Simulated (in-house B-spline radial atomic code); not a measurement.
**Te¹⁸⁺: ionisation energy by several methods**

Aim: the ionisation energy of Te¹⁸⁺ by several methods, each as the difference of two self-consistent energies (Te¹⁸⁺ and the next ion, [Ar] 3d10 4s2 4p3).

Method: scalar-relativistic (X2C), several functionals, spin-polarised; spherical all-electron atom at the radial basis limit. Code: in-house B-spline radial atomic code version 1.

### 1 What is computed

* element: tellurium (Z = 52)
* charge: +18
* electrons: 34
* configuration: [Ar] 3d10 4s2 4p4
* nucleus: Fermi, rms radius 4.742 fm

The outer shells:

[Ar] 3d10 4s2 4p4
```
[Ar] core
3d [↑↓][↑↓][↑↓][↑↓][↑↓]
4s [↑↓]
4p [↑↓][↑ ][↑ ]
```

Where spins are not typed, each open shell is filled with up spins first.

### 2 LDA (PW92)

Input settings:

```ini
Z = 52
electrons = 34.0
configuration = [Ar] 3d10 4s2 4p4
hamiltonian = x2c
method = lda,pw
spin_polarised = True
nucleus = fermi
rms_radius = 4.7423
mass_number = 130
atomic_mass = 129.906222745
speed_of_light = 137.035999084
```

Main fields of the result record, rounded:

```text
{
  "status": "converged",
  "scf [iteration, energy, orbital gradient]": [
    [1, -6601.85433909, 3.41],
    [2, -6649.33865966, 1.3],
    [3, -6656.51475628, 0.415],
    [4, -6657.30582576, 0.131],
    [5, -6657.3783242, 0.0509],
    [6, -6657.39181079, 0.000944],
    [7, -6657.39181559, 1.16e-05],
    [8, -6657.39181559, 1.93e-07]
  ],
  "energy [hartree]": {"total": -6657.39181559, "kinetic": 7047.4834159, "nuclear": -15574.9058849, "coulomb": 2024.32123844, "xc": -154.290585041},
  "orbitals [hartree, bohr; first row names the columns]": [
    ["name", "occ", "eps", "<r>", "<r^2>", "<1/r>", "r_max"],
    ["1s up", 1.0, -1176.4402, 0.02724, 0.0010153, 58.224, 0.017241],
    ["1s down", 1.0, -1176.4052, 0.027239, 0.0010153, 58.224, 0.017241],
    ["2s up", 1.0, -195.40134, 0.11935, 0.016855, 13.249, 0.10134],
    ["2s down", 1.0, -195.37856, 0.11934, 0.016854, 13.249, 0.10134],
    ["2p up", 3.0, -177.49329, 0.10441, 0.013319, 12.253, 0.080889],
    ["2p down", 3.0, -177.4618, 0.10441, 0.013319, 12.253, 0.080897],
    ["3s up", 1.0, -52.213774, 0.3198, 0.11695, 4.6996, 0.29182],
    ["3s down", 1.0, -52.176191, 0.31966, 0.11682, 4.7009, 0.29184],
    ["3p up", 3.0, -46.370616, 0.31694, 0.11649, 4.3905, 0.28478],
    ["3p down", 3.0, -46.329553, 0.31677, 0.11634, 4.3921, 0.28481],
    ["3d up", 5.0, -37.538841, 0.29207, 0.1007, 4.1427, 0.23517],
    ["3d down", 5.0, -37.49944, 0.29183, 0.10049, 4.1448, 0.23517],
    ["4s up", 1.0, -20.984067, 0.69378, 0.54019, 2.074, 0.66642],
    ["4s down", 1.0, -20.822173, 0.69401, 0.54076, 2.0742, 0.66579],
    ["4p up", 3.0, -18.938627, 0.71788, 0.58159, 1.9381, 0.68753],
    ["4p down", 1.0, -18.778384, 0.71852, 0.58288, 1.937, 0.68705]
  ],
  "sum_r [bohr^k]": {"-1": 305.5484, "1": 10.63968, "2": 5.462459},
  "radius_at_0.001 [bohr]": 1.654,
  "radius_enclosing [bohr]": {"0.5": 0.2514, "0.9": 0.6859, "0.99": 1.09},
  "slater [hartree]": {
    "F0(4s up,4s up)": 1.2915,
    "F0(4s up,4s down)": 1.2914,
    "F0(4s up,4p up)": 1.2692,
    "G1(4s up,4p up)": 0.86507,
    "F0(4s up,4p down)": 1.2686,
    "F0(4s down,4s down)": 1.2912,
    "F0(4s down,4p up)": 1.269,
    "F0(4s down,4p down)": 1.2684,
    "G1(4s down,4p down)": 0.86412,
    "F0(4p up,4p up)": 1.2485,
    "F2(4p up,4p up)": 0.65761,
    "F0(4p up,4p down)": 1.248,
    "F2(4p up,4p down)": 0.65706,
    "F0(4p down,4p down)": 1.2475,
    "F2(4p down,4p down)": 0.65651
  },
  "ionisation_energy [hartree]": 19.3237246
}
```

Run time: 0.33 s. Hardware: 1 thread, shared host.

The run also solves the next ion with the same method; the record keeps the difference, ionisation_energy. radius_at_0.001 is where the density falls to 0.001 electrons per bohr³.

Radial density 4πr²n(r) and radial functions P(r) = rR(r):

```
r (bohr)      4πr²n  4s down  4p down
 0.00207      8.121   0.1500   0.0056
 0.00301      13.93   0.1956   0.0106
 0.00437      22.89   0.2489   0.0199
 0.00635      35.51   0.3053   0.0373
 0.00923      50.53   0.3526   0.0689
  0.0134      63.54   0.3671   0.1236
  0.0195      67.99   0.3116   0.2128
  0.0283      62.07   0.1453   0.3395
  0.0412      58.67  -0.1451   0.4831
  0.0598      73.24  -0.4625   0.5602
  0.0869      86.34  -0.5614   0.4214
   0.126      68.68  -0.1706  -0.0450
   0.184      60.35   0.5800  -0.6596
   0.267      69.98   0.8143  -0.7599
   0.388      38.47  -0.1125   0.1005
   0.564      16.06  -1.2862   1.2005
   0.819      9.620  -1.2306   1.2535
    1.19      1.302  -0.4180   0.4904
    1.73    0.01781  -0.0422   0.0609
    2.51  1.128e-05  -0.0008   0.0016
```

Clear maxima of the radial density (full grid of the record): 0.019, 0.087, 0.27 bohr.

### 3 exchange-only LDA

Settings: those of step 2 with these lines changed.

```diff
@@ -4,3 +4,3 @@
 hamiltonian = x2c
-method = lda,pw
+method = lda,
 spin_polarised = True
```

From the record:

```text
{
  "status": "converged",
  "iterations": 8,
  "energy [hartree]": {"total": -6653.65746134, "kinetic": 7046.48965497, "nuclear": -15573.5065486, "coulomb": 2023.89250631, "xc": -150.533073987},
  "orbitals [hartree, bohr; first row names the columns]": [
    ["name", "occ", "eps", "<r>"],
    ["1s up", 1.0, -1176.2978, 0.02724],
    ["1s down", 1.0, -1176.2623, 0.02724],
    ["2s up", 1.0, -195.28234, 0.11935],
    ["2s down", 1.0, -195.25899, 0.11935],
    ["2p up", 3.0, -177.37273, 0.10441],
    ["2p down", 3.0, -177.34056, 0.10441],
    ["3s up", 1.0, -52.110249, 0.31986],
    ["3s down", 1.0, -52.07002, 0.3197],
    ["3p up", 3.0, -46.267111, 0.31701],
    ["3p down", 3.0, -46.223194, 0.31681],
    ["3d up", 5.0, -37.434449, 0.29216],
    ["3d down", 5.0, -37.392386, 0.29188],
    ["4s up", 1.0, -20.910527, 0.69427],
    ["4s down", 1.0, -20.724479, 0.6943],
    ["4p up", 3.0, -18.866455, 0.71849],
    ["4p down", 1.0, -18.681591, 0.71894]
  ],
  "sum_r [bohr^k]": {"-1": 305.5213, "1": 10.64384, "2": 5.468285},
  "ionisation_energy [hartree]": 19.2203448
}
```

It took 0.32 s on 1 thread, shared host.

### 4 LDA (VWN5)

Settings: those of step 3 with these lines changed.

```diff
@@ -4,3 +4,3 @@
 hamiltonian = x2c
-method = lda,
+method = lda,vwn
 spin_polarised = True
```

From the record:

```text
{
  "status": "converged",
  "iterations": 8,
  "energy [hartree]": {"total": -6657.40732685, "kinetic": 7047.4819857, "nuclear": -15574.9046761, "coulomb": 2024.32145778, "xc": -154.306094264},
  "orbitals [hartree, bohr; first row names the columns]": [
    ["name", "occ", "eps", "<r>"],
    ["1s up", 1.0, -1176.4405, 0.02724],
    ["1s down", 1.0, -1176.4054, 0.027239],
    ["2s up", 1.0, -195.40173, 0.11935],
    ["2s down", 1.0, -195.37895, 0.11934],
    ["2p up", 3.0, -177.49367, 0.10441],
    ["2p down", 3.0, -177.46218, 0.10441],
    ["3s up", 1.0, -52.214248, 0.3198],
    ["3s down", 1.0, -52.176671, 0.31966],
    ["3p up", 3.0, -46.371089, 0.31694],
    ["3p down", 3.0, -46.330031, 0.31677],
    ["3d up", 5.0, -37.53931, 0.29207],
    ["3d down", 5.0, -37.499914, 0.29183],
    ["4s up", 1.0, -20.984582, 0.69378],
    ["4s down", 1.0, -20.82256, 0.694],
    ["4p up", 3.0, -18.93914, 0.71788],
    ["4p down", 1.0, -18.778748, 0.71851]
  ],
  "sum_r [bohr^k]": {"-1": 305.5484, "1": 10.63967, "2": 5.462431},
  "ionisation_energy [hartree]": 19.3240946
}
```

Wall time 0.3 s (1 thread, shared host).

### 5 All methods side by side

| method | rung | total energy (hartree) | ΔSCF (eV) | −ε highest (eV) | ΔSCF less tabulated (eV) |
| --- | --- | --- | --- | --- | --- |
| LDA (PW92) | LDA | -6657.3918 | 525.83 | 510.99 (4p down) | +3.83 |
| exchange-only LDA | LDA | -6653.6575 | 523.01 | 508.35 (4p down) | +1.01 |
| LDA (VWN5) | LDA | -6657.4073 | 525.84 | 511.00 (4p down) | +3.84 |

What this shows: Tables give 522 ± 3 eV (tabulated theoretical; NIST Atomic Spectra Database) for the ionisation energy. exchange-only LDA misses by +1.01 eV, the least, and LDA (VWN5) by +3.84 eV (0.73 %), the most. The table's own uncertainty exceeds the spread between the methods, so their order is not settled. Relativistic terms that these runs lack can be as large as the gaps between close methods, so the nearest may be so by luck. Spin-orbit coupling is left out. Open shells are averaged (over orientations, and over spins where the run is restricted), while tables refer to the lowest levels.

Members of this set that are not shown: 4 used exact exchange with fractional occupations of an open shell, which is unsound here.

Cost against accuracy (CPU time on one thread of a shared host; * marks runs that also wrote radial tables):

| method | CPU time | miss (eV) |
| --- | --- | --- |
| LDA (VWN5) | 0.3 s | +3.84 |
| exchange-only LDA* | 0.32 s | +1.01 |
| LDA (PW92)* | 0.33 s | +3.83 |
